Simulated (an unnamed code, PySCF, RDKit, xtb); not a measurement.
# Si2ClF: from the formula to a structure, part 2 of 2

Only the formula Si2ClF is given. Aim: find the structure of lowest free energy at 298.15 K, then its properties.

xtb, the unnamed code and PySCF; isolated molecules.

## (12) Density, orbitals and dipole (PBE0/def2-TZVPD)

input.yaml reads:

```yaml
crystal:
  periodic: [false, false, false]
  atoms:
    - {symbol: Cl, position_ang: [1.434607, -3.094901, 2.474001]}
    - {symbol: F, position_ang: [0.037990, -2.221244, 0.088933]}
    - {symbol: Si, position_ang: [1.177738, -1.611158, 1.077846]}
    - {symbol: Si, position_ang: [2.203803, 0.413359, 0.900472]}
basis:
  gaussian: {orbitals: def2-TZVPD}
magnetization: {spin_polarized: true, initial_magnetization: 2}
hamiltonian: {xc: {name: PBE0}}
output: {forces: true, orbitals: {seedname: orbitals}}
```

On the command line:

```sh
$ dft run input.yaml --threads 1 --pin off --max-ram 2610MiB --events-out events.jsonl --progress --plain --runs-dir runs
```

Output, shortened:

```text
Warning: RAYON_NUM_THREADS=1 ignored (pool sized by the plan → 1); use --threads N
Functional definition: PBE0
  name "PBE0"
[...]
1097 factors; their error is unknown
[...]
mean field -30983.83477534 eV, -1138.6349263962 hartree, gradient 1.8e-5 eV, S^2 2.011771; 0 other end points of the search recorded, 0 dependent functions left out
[...]
reference -30983.83481712 eV, -1138.6349279317 hartree; 28, 26 occupied and 144, 146 virtual orbitals, 1097 factors
Total energy: -30983.83481712 eV, -1138.6349279317 hartree
Atom 0 at     1.434607    -3.094901     2.474001 Å, force    -0.044718     0.184275    -0.189482 eV/Å
Atom 1 at     0.037990    -2.221244     0.088933 Å, force     0.745009     0.375682     0.663137 eV/Å
Atom 2 at     1.177738    -1.611158     1.077846 Å, force    -0.612388    -0.379380    -0.494016 eV/Å
Atom 3 at     2.203803     0.413359     0.900472 Å, force    -0.087903    -0.180577     0.020360 eV/Å
Dipole moment:     0.079891     0.050652     0.063610 e Å
```

Run time: 7.5 s. Hardware: 1 thread of Intel Xeon 6975P-C (Granite Rapids), shared host; peak memory 0.49 GiB.

## (13) Frequencies after a tight-binding relaxation (GFN2-xTB)

start.xyz reads:

```xyz
4
c587a
Cl     1.434607    -3.094901     2.474001
F      0.037990    -2.221244     0.088933
Si     1.177738    -1.611158     1.077846
Si     2.203803     0.413359     0.900472
```

On the command line:

```sh
$ xtb start.xyz --gfn 2 --ohess tight --uhf 2
```

Output, shortened:

```text
* xtb version 6.7.1
[...]
          :  # basis functions                  34          :
[...]
          :  # electrons                        22          :
[...]
          :  Hamiltonian                  GFN2-xTB          :
[...]
          :  net charge                          0          :
          :  unpaired electrons                  2          :
[...]
   *** convergence criteria satisfied after 18 iterations ***
[...]
   *** GEOMETRY OPTIMIZATION CONVERGED AFTER 9 ITERATIONS ***
[...]
   *** convergence criteria satisfied after 3 iterations ***
[...]
         ::                     SUMMARY                     ::
         :::::::::::::::::::::::::::::::::::::::::::::::::::::
         :: total energy             -12.731442933064 Eh    ::
         :: gradient norm              0.000341985383 Eh/a0 ::
         :: HOMO-LUMO gap              1.410342518926 eV    ::
         ::.................................................::
         :: SCC energy               -12.760685721659 Eh    ::
         :: -> isotropic ES            0.027804054017 Eh    ::
         :: -> anisotropic ES         -0.012513378281 Eh    ::
         :: -> anisotropic XC         -0.020049191764 Eh    ::
         :: -> dispersion             -0.003496495506 Eh    ::
         :: repulsion energy           0.029242788594 Eh    ::
         :: add. restraining           0.000000000000 Eh    ::
         :: total charge              -0.000000000000 e     ::
         :::::::::::::::::::::::::::::::::::::::::::::::::::::
[...]
        12        1.0000           -0.2742198              -7.4619 (HOMO)
        13                         -0.2223911              -6.0516 (LUMO)
[...]
     #   Z          covCN         q      C6AA      α(0)
     1  17 Cl       0.803    -0.343   110.092    16.051
     2   9 F        0.706    -0.271    12.007     4.092
     3  14 Si       2.473     0.408   179.885    29.346
     4  14 Si       0.968     0.206   233.645    33.211
[...]
molecular dipole:
                 x           y           z       tot (Debye)
 q only:        0.855       2.147      -0.480
   full:        0.473       0.829      -0.006       2.426
molecular quadrupole (traceless):
[...]
          | TOTAL ENERGY              -12.731442932971 Eh   |
          | TOTAL ENTHALPY            -12.720143467377 Eh   |
          | TOTAL FREE ENERGY         -12.757067982824 Eh   |
          | GRADIENT NORM               0.000341664433 Eh/α |
[...]
```

## (14) Electronic excitations (TD-PBE0/def2-SVPD)

job.py reads:

```python
from pyscf import gto, dft, tdscf

molecule = gto.M(
    atom=[
    ('Cl', (1.434607, -3.094901, 2.474001)),
    ('F', (0.037990, -2.221244, 0.088933)),
    ('Si', (1.177738, -1.611158, 1.077846)),
    ('Si', (2.203803, 0.413359, 0.900472)),
],
    verbose=3,
    basis='def2-svpd',
    spin=2,
    charge=0,
    max_memory=1860,
)

myscf = dft.UKS(molecule, xc='pbe0')
myscf = myscf.density_fit(auxbasis='def2-universal-jkfit')
myscf.grids.level = 2
myscf.max_cycle = 100
myscf.kernel()
if not myscf.converged:
    myscf = myscf.newton().run(myscf.mo_coeff, myscf.mo_occ)

e_tot = myscf.e_tot
print('E = %.10f Eh' % e_tot)

td = tdscf.TDA(myscf)
td.nstates = 5
td.kernel()
td.analyze()
roots = td.e * 27.211386
osc = td.oscillator_strength()
print('state   eV      nm      f')
for i, (w, f) in enumerate(zip(roots, osc), 1):
    print('%3d %9.4f %8.1f %9.5f' % (i, w, 1239.842 / w, f))
```

On the command line:

```sh
$ OMP_NUM_THREADS=1 python job.py
```

Output:

```text
WARN: HOMO -0.157940984967902 >= LUMO -0.17863794384752

converged SCF energy = -1138.16137108803  <S^2> = 2.0115261  2S+1 = 3.0076742
E = -1138.1613710880 Eh
Excitation energies (eV)
[2.34803164 2.41962393 3.00855742 3.26287468 3.27910444]

** Excitation energies and oscillator strengths **
state   eV      nm      f
  1    2.3480    528.0   0.00001
  2    2.4196    512.4   0.00117
  3    3.0086    412.1   0.00368
  4    3.2629    380.0   0.02419
  5    3.2791    378.1   0.03939
```

The roots found:

```
excited state  energy (eV)  strength
            1        2.348    0.0000
            2        2.420    0.0012
            3        3.009    0.0037
            4        3.263    0.0242
            5        3.279    0.0394
```

## (15) The cation at the same geometry (PBE0/def2-TZVPD)

input.yaml: that of step 12 with these lines changed.

```diff
@@ -9,4 +9,4 @@
   gaussian: {orbitals: def2-TZVPD}
-magnetization: {spin_polarized: true, initial_magnetization: 2}
 hamiltonian: {xc: {name: PBE0}}
-output: {forces: true, orbitals: {seedname: orbitals}}
+total_charge: 1
+magnetization: {spin_polarized: true, initial_magnetization: 1}
```

On the command line:

```sh
$ dft run input.yaml --threads 1 --pin off --max-ram 2610MiB --events-out events.jsonl --progress --plain --runs-dir runs
```

Output:

```text
Warning: RAYON_NUM_THREADS=1 ignored (pool sized by the plan → 1); use --threads N
[... 2 set-up lines as earlier in the session ...]
  parameter a = 0.25
  parameter kappa = 0.804
  parameter beta = 0.06672455060314922
  exchange = (1 - a)*pbe_x(kappa = kappa, mu = beta*pi^2/3) + a*exact_x
  correlation = pbe_c(beta = beta)
1097 factors; their error is unknown
mean field evaluation 1: about -30964.3458 eV, gradient 5.3e1 eV
mean field evaluation 2: about -30719.3241 eV, gradient 1.9e2 eV
mean field evaluation 4: about -30974.8672 eV, gradient 1.3e1 eV
mean field evaluation 8: about -30975.5818 eV, gradient 1.8e-1 eV
mean field evaluation 16: about -30975.6313 eV, gradient 1.7e-3 eV
mean field evaluation 32: about -30975.3329 eV, gradient 2.6e0 eV
mean field -30975.63131071 eV, -1138.3334546314 hartree, gradient 1.6e-5 eV, S^2 0.756119; 3 other end points of the search recorded, 0 dependent functions left out
reference -30975.63135148 eV, -1138.3334561299 hartree; 27, 26 occupied and 145, 146 virtual orbitals, 1097 factors
Total energy: -30975.63135148 eV, -1138.3334561299 hartree
```

Run time: 13 s. Hardware: 1 thread of Intel Xeon 6975P-C (Granite Rapids), shared host; peak memory 0.49 GiB.

Difference from the parent: 8.20 eV. Only this spin of the product was run; a higher spin can lie lower.

## (16) The anion at the same geometry (PBE0/def2-TZVPD)

input.yaml reads:

```yaml
crystal:
  periodic: [false, false, false]
  atoms:
    - symbol: Cl
      position_ang: [1.434607, -3.094901, 2.474001]
    - symbol: F
      position_ang: [0.037990, -2.221244, 0.088933]
    - symbol: Si
      position_ang: [1.177738, -1.611158, 1.077846]
    - symbol: Si
      position_ang: [2.203803, 0.413359, 0.900472]
basis:
  gaussian:
    orbitals: def2-TZVPD
total_charge: -1
magnetization:
  spin_polarized: true
  initial_magnetization: 1
hamiltonian:
  xc: {name: PBE0}
scf:
  lower_state_search: off
```

On the command line:

```sh
$ dft run input.yaml --threads 1 --pin off --max-ram 2610MiB --events-out events.jsonl --progress --plain --runs-dir runs
```

Output, shortened:

```text
Warning: RAYON_NUM_THREADS=1 ignored (pool sized by the plan → 1); use --threads N
[... 2 set-up lines as earlier in the session ...]
[...]
1097 factors; their error is unknown
[...]
mean field -30985.76999737 eV, -1138.7060444939 hartree, gradient 6.8e-6 eV, S^2 0.778200; 0 other end points of the search recorded, 0 dependent functions left out
reference -30985.77003542 eV, -1138.7060458922 hartree; 28, 27 occupied and 144, 145 virtual orbitals, 1097 factors
Total energy: -30985.77003542 eV, -1138.7060458922 hartree
Checks for a lower state left out: stability, starts, cluster_reference, orbital_swaps, neighbouring_geometries, increment
```

Wall time 4.8 s (1 thread of Intel Xeon 6975P-C (Granite Rapids), shared host).

Parent less the species with the added electron: 1.94 eV.

## (17) The singlet at the same geometry (PBE0/def2-TZVPD)

input.yaml reads:

```yaml
crystal:
  periodic: [false, false, false]
  atoms:
    - {symbol: Cl, position_ang: [1.434607, -3.094901, 2.474001]}
    - {symbol: F, position_ang: [0.037990, -2.221244, 0.088933]}
    - {symbol: Si, position_ang: [1.177738, -1.611158, 1.077846]}
    - {symbol: Si, position_ang: [2.203803, 0.413359, 0.900472]}
basis:
  gaussian:
    orbitals: def2-TZVPD
hamiltonian:
  xc: {name: PBE0}
```

On the command line:

```sh
$ dft run input.yaml --threads 1 --pin off --max-ram 2610MiB --events-out events.jsonl --progress --plain --runs-dir runs
```

Output, shortened:

```text
Warning: RAYON_NUM_THREADS=1 ignored (pool sized by the plan → 1); use --threads N
[... 7 set-up lines as earlier in the session ...]
1097 factors; their error is unknown
mean field evaluation 1: about -30981.6218 eV, gradient 3.3e1 eV
mean field evaluation 2: about -30977.4695 eV, gradient 6.1e1 eV
mean field evaluation 4: about -30983.3681 eV, gradient 1.5e0 eV
mean field evaluation 8: about -30983.3734 eV, gradient 6.3e-2 eV
mean field evaluation 16: about -30983.4229 eV, gradient 3.1e-5 eV
mean field -30983.42285031 eV, -1138.6197884305 hartree, gradient 3.1e-5 eV, S^2 0.000000; 1 other end points of the search recorded, 0 dependent functions left out
reference -30983.42289120 eV, -1138.6197899331 hartree; 27, 27 occupied and 145, 145 virtual orbitals, 1097 factors
Total energy: -30983.42289120 eV, -1138.6197899331 hartree
```

Wall time 4.2 s (1 thread of Intel Xeon 6975P-C (Granite Rapids), shared host).

It lies 0.41 eV above the triplet.

## (18) Stability of the SCF solution (PBE0/def2-SVP)

job.py reads:

```python
from pyscf import gto, dft

molecule = gto.M(
    atom='''
Cl   1.434607  -3.094901   2.474001
F    0.037990  -2.221244   0.088933
Si   1.177738  -1.611158   1.077846
Si   2.203803   0.413359   0.900472
''',
    spin=2,
    charge=0,
    verbose=3,
    basis='def2-svp',
    max_memory=1860,
)

calc0 = dft.UKS(molecule)
calc0.xc = 'pbe0'
calc0 = calc0.density_fit(auxbasis='def2-universal-jkfit')
calc0.grids.level = 3
calc0.max_cycle = 100
calc0.kernel()
if not calc0.converged:
    calc0 = calc0.newton().run(calc0.mo_coeff, calc0.mo_occ)

etot = calc0.e_tot
print('E(%s) = %.9f' % ('PBE0', etot))
mo_i, mo_e, stable_i, stable_e = calc0.stability(internal=True, external=True, return_status=True)
print('stable: internal', stable_i, 'external', stable_e)
```

On the command line:

```sh
$ OMP_NUM_THREADS=1 python job.py
```

Output:

```text
WARN: HOMO -0.158020358985853 >= LUMO -0.17805014965505

converged SCF energy = -1138.13936742967  <S^2> = 2.0099761  2S+1 = 3.0066434
E(PBE0) = -1138.139367430
<class 'pyscf.df.df_jk.DFUKS'> wavefunction is stable in the internal stability analysis
<class 'pyscf.df.df_jk.DFUKS'> wavefunction is stable in the real -> complex stability analysis
<class 'pyscf.df.df_jk.DFUKS'> wavefunction has an UHF/UKS -> GHF/GKS instability
stable: internal True external False
```

The stability test raises a flag; for an open shell a flag towards a general spinor solution can be the free rotation of the spin.

## (19) What came out

What follows sums up all 2 parts.

```
                                                      quantity                                                                   value
                                        lowest structure found                                        [F][Si]([Si])[Cl] ‡, triplet, Cs
                                                 next finalist                  [F][Si]1[Si][Cl]1 ‡, singlet, 2.8 kcal/mol higher in G
                     share at equilibrium, among the finalists                                                                  98.4 %
                                                        funnel  13 starts, 5 minima at GFN2-xTB, 6 screening runs, 4 relaxed, 4 ranked
harmonic wavenumbers, lowest and highest (PBE0-D3(BJ)/pcseg-1)                                                        112 and 865 cm⁻¹
                           rotational constants, same geometry                                            0.1804, 0.06935, 0.0501 cm⁻¹
                               dipole moment (PBE0/def2-TZVPD)                                                                  0.55 D
          HOMO energy (highest over α and β) (PBE0/def2-TZVPD)                                                                -6.17 eV
           LUMO energy (lowest over α and β) (PBE0/def2-TZVPD)                                                                -3.62 eV
                         lowest excitation (TD-PBE0/def2-SVPD)                                                     2.35 eV (f = 0.000)
                  strongest of the states computed, same level                                                     3.28 eV (f = 0.039)
            vertical ionisation energy (to the doublet cation)                                                                 8.20 eV
                                    vertical electron affinity                                                                 1.94 eV
                                 vertical singlet less triplet                                                                +0.41 eV
```

In words: The lowest structure found is `[F][Si]([Si])[Cl]` ‡. The margin, 2.8 kcal/mol, is modest. PBE0-D3(BJ)/pcseg-1, HF/def2-TZVPP and MP2/def2-TZVPP already put its bonding pattern lowest among the structures in one piece. The closed-shell singlet of the same pattern is poorly described by one determinant, so the gap to it is too large. The stability test raises a flag; for an open shell a flag towards a general spinor solution can be the free rotation of the spin. The search is not exhaustive (a finite list of starts, one conformer a finalist), so a lower isomer can't be ruled out.

‡ marks the bonded skeleton alone, with all bonds drawn single: no Lewis structure was assigned that passes a check against the bond lengths.
